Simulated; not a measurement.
# SnP2: one candidate structure

Where does SnP2 go from the start given, marcasite type (Pnnm, No. 58)?

Method: DFT PBE, scalar-relativistic, plane waves, PAW.

### Step 1. Starting point

Symmetry: Pnnm, No. 58, orthorhombic system. The conventional cell has a = 4.907 Å, b = 5.989 Å, c = 3.739 Å, α = 90.00°, β = 90.00°, γ = 90.00°. Sn (site symmetry 2/m) is surrounded by 6 P at 2.47 to 2.49 Å. P (site symmetry m) has 1 P at 2.45 Å and 3 Sn at 2.47 to 2.49 Å as nearest neighbours.

Coordinates:

```xyz
6
Lattice="4.9072 0.0000 0.0000 0.0000 5.9892 0.0000 0.0000 0.0000 3.7389" Properties=species:S:1:pos:R:3 pbc="T T T"
Sn    0.0000    0.0000    0.0000
Sn    2.4536    2.9946    1.8694
P     0.9834    2.2681    0.0000
P     3.9238    3.7211    0.0000
P     3.4370    0.7265    1.8694
P     1.4702    5.2627    1.8694
```

### Step 2. Probe: one point at the start

Input file input.yaml:

```yaml
crystal:
  lattice:
    - [4.9071932796, 0.0, 0.0]
    - [0.0, 5.9891915278, 0.0]
    - [0.0, 0.0, 3.7388559875]
  atoms:
    - { symbol: Sn, position: [0.0, 0.0, 0.0] }
    - { symbol: Sn, position: [0.5, 0.5, 0.5] }
    - { symbol: P, position: [0.2004, 0.3787, 0.0] }
    - { symbol: P, position: [0.7996, 0.6213, 0.0] }
    - { symbol: P, position: [0.7004, 0.1213, 0.5] }
    - { symbol: P, position: [0.2996, 0.8787, 0.5] }
basis:
  ecutwfc: 420
kpoints:
  mp_grid: { grid: [4, 4, 6] }
hamiltonian:
  xc: pbe
scf:
  occupations: { method: gaussian, width: 0.1 }
  lower_state_search: "off"
output:
  forces: true
  stress: true
  eigenvalues: true
```

What it wrote (excerpt; [...] marks lines left out):

```text
Warning: RAYON_NUM_THREADS=1 ignored (pool sized by the plan → 1); use --threads N
[...]
Pseudopotentials: kind: paw
Pseudopotential: Sn, paw, valence charge 14, recommended cutoff 420 eV (normal), Sn.paw
Pseudopotential: P, paw, valence charge 5, recommended cutoff 420 eV (normal), P.paw
Functional definition: PBE
[...]
Crystal: 6 atoms, lattice volume = 109.885 Å³
Basis set: ecut = 420 eV, 2145 PW (Γ), exchange–correlation on 72×90×50 points (8 copies of the dense FFT grid, shifted against one another)
Bands: 30, of which v1, the nominal top of the filled ones, is band 24 counted from 1 (23 counted from 0)
Symmetry: 8 space group operations
Space group: Pnnm (ITA 58), of the structure as read, at distance tolerance 4.8e-5 Å
[...]
SCF converged after 7 iterations
Free energy (F): -15068.355016 eV
[...]
E sigma→0 (E₀):  -15068.351666 eV
Entropy (-TS):   -0.006700 eV (-1.117 meV/atom)
Fermi energy:    11.247175 eV
[...]
--- Forces (eV/Å), atoms counted from 1 ---
  atom   1  Sn     0.00000000     0.00000000     0.00000000
  atom   2  Sn     0.00000000     0.00000000     0.00000000
  atom   3  P     -2.45341074     1.59422932     0.00000000
  atom   4  P      2.45341074    -1.59422932     0.00000000
  atom   5  P     -2.45341074    -1.59422932     0.00000000
  atom   6  P      2.45341074     1.59422932     0.00000000
[...]
--- Stress (GPa, compression-positive) ---
       15.419061       0.000000       0.000000
        0.000000      24.146690       0.000000
        0.000000       0.000000      26.851566
  P = ⅓ Tr σ = 22.1391 GPa (221.391 kbar)
--- Band table (eV; the first three rows and the last of 36) ---
[...]
```

Run time: 5.9 s. Hardware: 1 thread of an x86-64 CPU, shared host; peak memory 0.45 GiB.

The probe gives pressure 22.1 GPa, largest force 2.93 eV/Å, gap on this mesh none (metal). Stress or forces are large, so a loose relaxation on a coarse mesh comes first.

(Continued in part 2 of 3.)
